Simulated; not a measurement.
# B2Se: a trial structure relaxed, part 3 of 3

The task: take a trial cell of B2Se to zero force and stress.

DFT PBE, scalar-relativistic, plane waves, PAW. Earlier steps stand in the parts before.

### 5 Relaxation repeated from the relaxed cell

The input, input.yaml:

```yaml
crystal:
  lattice:
    - [4.079610481, 0.0, 0.0]
    - [-2.0398052405, 3.5330463141, 0.0]
    - [0.0, 0.0, 5.0893698629]
  atoms:
    - { symbol: B, position: [0.0, 0.0, 0.8524844521] }
    - { symbol: B, position: [0.0, 0.0, 0.1475155479] }
    - { symbol: Se, position: [0.0, 0.0, 0.5] }
basis:
  ecutwfc: 420
kpoints:
  mp_grid: { grid: [12, 12, 10] }
hamiltonian:
  xc: pbe
scf:
  occupations: { method: gaussian, width: 0.1 }
output:
  forces: true
  stress: true
  eigenvalues: true
relax:
  adjacent_minimum: "off"
  f_tol: 0.01
  max_steps: 80
  cell: { stress_tol: 0.05 }
```

Command:

```console
$ dft run input.yaml --threads 1 --pin off --max-ram 2560MiB --backend cpu --events-out ev --progress --plain --runs-dir out
```

The log of the run, cut to the lines that bear on the results:

```text
Warning: RAYON_NUM_THREADS=1 ignored (pool sized by the plan → 1); use --threads N
[...]
Pseudopotentials: kind: paw
Pseudopotential: B, paw, valence charge 3, recommended cutoff 420 eV (normal), B.paw
Pseudopotential: Se, paw, valence charge 16, recommended cutoff 420 eV (normal), Se.paw
Functional definition: PBE
[...]
Crystal: 3 atoms, lattice volume = 73.355 Å³
[...]
--- Relaxed structure (1 steps of the walk, 1 accepted, 1 SCFs on fresh bases) ---
  F+E_penalty+E_count = -5776.50799379 eV   max|allowed force component| = 2.433e-3 eV/Å   (the final SCF, on the basis selected at the relaxed cell)
  cell:  # Å, volume = 73.3554 Å³
    - [4.07961048100505, 0.0, 0.0]
    - [-2.039805240502525, 3.533046314095626, 0.0]
    - [0.0, 0.0, 5.0893698629]
  atoms:
    - { symbol: B, position: [0.0, 0.0, 0.8524844521] }
    - { symbol: B, position: [0.0, 0.0, 0.1475155479] }
    - { symbol: Se, position: [0.0, 0.0, 0.5] }
```

Run time: 24 s. Hardware: 1 thread of Arm Neoverse N1, shared host; peak memory 0.41 GiB.

Relaxation path:

| step | energy from step 1 (eV/cell) | largest force component (eV/Å) | pressure (GPa) | volume (Å³) |
| --- | --- | --- | --- | --- |
| 1 | 0.0000 | 0.0025 | 0.03 | 73.36 |
| 2 | 0.0000 | 0.0024 | 0.03 | 73.36 |

Step 1 is the start. Step 2 repeats the geometry before it on a plane-wave basis chosen anew for that cell, so its energy need not be comparable with the rows above.

|  | before | after | change |
| --- | --- | --- | --- |
| a (Å) | 4.080 | 4.080 | 0.0 % |
| b (Å) | 4.080 | 4.080 | 0.0 % |
| c (Å) | 5.089 | 5.089 | 0.0 % |
| volume (Å³/atom) | 24.45 | 24.45 | 0.0 % |
| shortest distance (Å) | 1.502 | 1.502 | 0.0 % |
| space group (0.01 Å) | P6/mmm | P6/mmm | same |

Forces and stress were held to the start's 24 operations: a distortion of lower symmetry was not tested.

### 6 What came out

This closing draws on all 3 parts. Changes of volume or cell count from the first structure of part 1.

| quantity | value |
| --- | --- |
| symmetry at the end (tolerance 0.05 Å) | space group P6/mmm (No. 191) |
| conventional cell | a = 4.080 Å, b = 4.080 Å, c = 5.089 Å, α = 90.00°, β = 90.00°, γ = 120.00° |
| volume | 24.45 Å³/atom |
| energy over the elements | +1.47 eV/atom |
| gap on the mesh | none (metal) |

What this shows: The space group P6/mmm (No. 191) is kept, and the volume per atom grows by 57.9 % from the first guess. The formation energy is positive, so the separate elements lie lower. No finished test with a distortion of lower symmetry is shown, so the end may be a saddle point. Spin polarisation is off in the runs that give these values; a magnetic solution could lie lower. Where forces pass 15 eV/Å atoms stand far too close, the PAW spheres overlap strongly and those numbers are rough.
